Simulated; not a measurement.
Debugging an atomisation energy of BClH2O, SMILES OBCl (unnamed code's Python interface).

`tae_bclh2o.py`:
```python
from collections import Counter
from dataclasses import dataclass

import dft


@dataclass
class RunConfig:
    basis_set: str = "def2-SVP"
    functional: str = "r2scan0"


cfg = RunConfig()


def total_energy(molecule, charge=0, unpaired=0):
    calc = (
        molecule.calculation()
        .basis(gaussian=cfg.basis_set)
        .functional(cfg.functional)
    )
    if charge:
        calc = calc.charge(charge)
    if unpaired:
        calc = calc.spin("collinear", total=unpaired)
    report = calc.run(threads=1, backend="cpu").report()
    if report["published_state_doubts"]:
        print("  doubts:", report["published_state_doubts"])
    return report["free_energy_ev"]

GEOMETRY = """
O    -0.83130   -0.60960   -0.49160
B     0.37740   -0.07780    0.04480
Cl    1.02580    1.54970   -0.51960
H    -1.49840   -0.20430    0.10850
H     0.97640   -0.73170    0.81650
"""


def main() -> None:
    system = dft.Crystal.molecule()
    for line in GEOMETRY.strip().splitlines():
        symbol, *xyz = line.split()
        system = system.atom(symbol, [float(v) for v in xyz])

    unpaired = {"O": 2, "B": 1, "Cl": 1, "H": 1}
    counts = Counter(site.symbol for site in system.cartesian_sites)
    atom_energy = {s: total_energy(dft.Crystal.molecule().atom(s, (0, 0, 0)), 0, unpaired[s]) for s in counts}
    whole = total_energy(system, 0, 0)
    for s, e in atom_energy.items():
        print(f"{s:2s} x{counts[s]}  {e:14.5f} eV")
    print(f"BClH2O: {whole:.5f} eV")
    split = sum(counts[s] * e for s, e in atom_energy.items()) - whole
    print(f"atomisation energy (no zero-point term): {96.485332 * split:.1f} kJ/mol, {split / sum(counts.values()):.3f} eV an atom")


if __name__ == "__main__":
    main()
```

```console
$ python tae_bclh2o.py
Traceback (most recent call last):
  File "tae_bclh2o.py", line 58, in <module>
    main()
    ~~~~^^
  File "tae_bclh2o.py", line 48, in main
    atom_energy = {s: total_energy(dft.Crystal.molecule().atom(s, (0, 0, 0)), 0, unpaired[s]) for s in counts}
                      ~~~~~~~~~~~~^^^^^^^^^^^^^^^^^^^^^^^^^^^^^^^^^^^^^^^^^^^^^^^^^^^^^^^^^^^^^^
  File "tae_bclh2o.py", line 26, in total_energy
    report = calc.run(threads=1, backend="cpu").report()
TypeError: 'dict' object is not callable
```

Find the fault and give the corrected script.

The fault: report is a dict, not a method. Mended:

```diff
--- before
+++ after
@@ -25,3 +25,3 @@
         calc = calc.spin("collinear", total=unpaired)
-    report = calc.run(threads=1, backend="cpu").report()
+    report = calc.run(threads=1, backend="cpu").report
     if report["published_state_doubts"]:
```

After the fix:

```console
$ python tae_bclh2o.py
O  x1     -2039.81524 eV
B  x1      -669.63914 eV
Cl x1    -12516.15069 eV
H  x2       -13.58464 eV
BClH2O: -15271.46089 eV
atomisation energy (no zero-point term): 1803.0 kJ/mol, 3.737 eV an atom
```

Caveats:
- Total energies depend on the basis set; only differences at equal settings carry meaning.
- The geometry is a force-field or estimated start, not a minimum of this method, and the basis set is short of its limit. All parts are taken at fixed geometry, without zero-point energy.
- The whole script took 7.3 s on 1 thread of Arm Neoverse N1, with other jobs on the host, peak memory 0.17 GiB.
